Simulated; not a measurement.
# C2H2ClFOSi: geometry optimisation, by script

Computed with the Python package of the program. Level of theory: B3LYP+D4/6-31G*.

## (1) The structure

F1–C2 1.383 Å, C2–C3 1.354 Å, C3–O4 1.240 Å, C2–Si5 1.801 Å, C3–Si5 2.175 Å, O4–Si5 1.718 Å, Si5–Cl6 2.057 Å, C3–H7 1.154 Å, Si5–H8 1.442 Å. Angles (14 of 20 angles, heavy atoms first): F1–C2–C3 133.1°, F1–C2–Si5 140.8°, C3–C2–Si5 86.0°, C2–C3–O4 107.6°, C2–C3–Si5 55.7°, O4–C3–Si5 52.0°, C3–O4–Si5 93.3°, C2–Si5–C3 38.4°, C2–Si5–O4 73.0°, C2–Si5–Cl6 109.1°, C3–Si5–O4 34.7°, C3–Si5–Cl6 114.5°, O4–Si5–Cl6 108.1°, C2–C3–H7 124.8°.

No structure file is read: the coordinates are typed or built in the script.

## (2) Script

opt.py

```python
import itertools

import dft as az
from ase.data import atomic_numbers, covalent_radii
import numpy as np
import pandas as pd

GEOMETRY = """
F     0.59420   -1.26530    1.79090
C     0.33670   -0.54330    0.64010
C     1.10350   -0.17560   -0.41310
O     0.38990    0.48030   -1.18690
Si   -1.01990    0.26020   -0.22990
Cl   -1.44860    2.04610    0.69710
H     2.23440   -0.38510   -0.51030
H    -2.09810   -0.47450   -0.84360
"""

system = az.Crystal.molecule()
for line in GEOMETRY.strip().splitlines():
    symbol, *xyz = line.split()
    system = system.atom(symbol, [float(v) for v in xyz])

calc = (
    system.calculation()
    .basis(gaussian="6-31G*")
    .functional("B3LYP", dispersion="d4")
)
symbols = [site.symbol for site in system.cartesian_sites]
start = np.array([site.position_ang for site in system.cartesian_sites], dtype=float)
def progress(event):
    if event["event"] == "relax_step":
        row = event["data"]
        print(f"step {row['step']:3d}  E = {row['lagrangian_ev']:.6f} eV  largest force component {row['allowed_force_max_ev_ang']:.4f} eV/A")


summary = calc.relax(force_tolerance=0.005, max_steps=100).session().plan().execute(on_event=progress).report
end = np.array(summary["positions_ang"])

print(f"E = {summary['free_energy_ev']:.6f} eV = {summary['free_energy_ev'] / 27.211386246:.7f} Ha")
print("converged:", summary["converged"], " doubts:", summary["published_state_doubts"] or "none")

radius = [covalent_radii[atomic_numbers[s]] for s in symbols]
span = lambda where, i, j: np.linalg.norm(where[i] - where[j])
bonded = [(i, j) for i, j in itertools.combinations(range(len(symbols)), 2) if min(span(start, i, j), span(end, i, j)) < 1.2 * (radius[i] + radius[j])]
print("pair        before    after (A)")
for i, j in bonded:
    print(f"{symbols[i]}{i}-{symbols[j]}{j}".ljust(10), f"{span(start, i, j):8.4f} {span(end, i, j):8.4f}")

charges = summary["charge_distribution"]
table = pd.DataFrame({"atom": symbols, "mulliken": charges["mulliken_charges_e"], "lowdin": charges["lowdin_charges_e"]})
print(table.round(3).to_string())
print("dipole (e A):", np.round(charges["dipole_moment_e_ang"], 4) + 0.0)
```

## (3) The run

Started as:

```console
> python opt.py
```

**Question.** How long does this script take on 1 thread of Arm Neoverse V1, shared host, and how much memory does it need?

About 72 s, with a peak of 0.34 GiB.
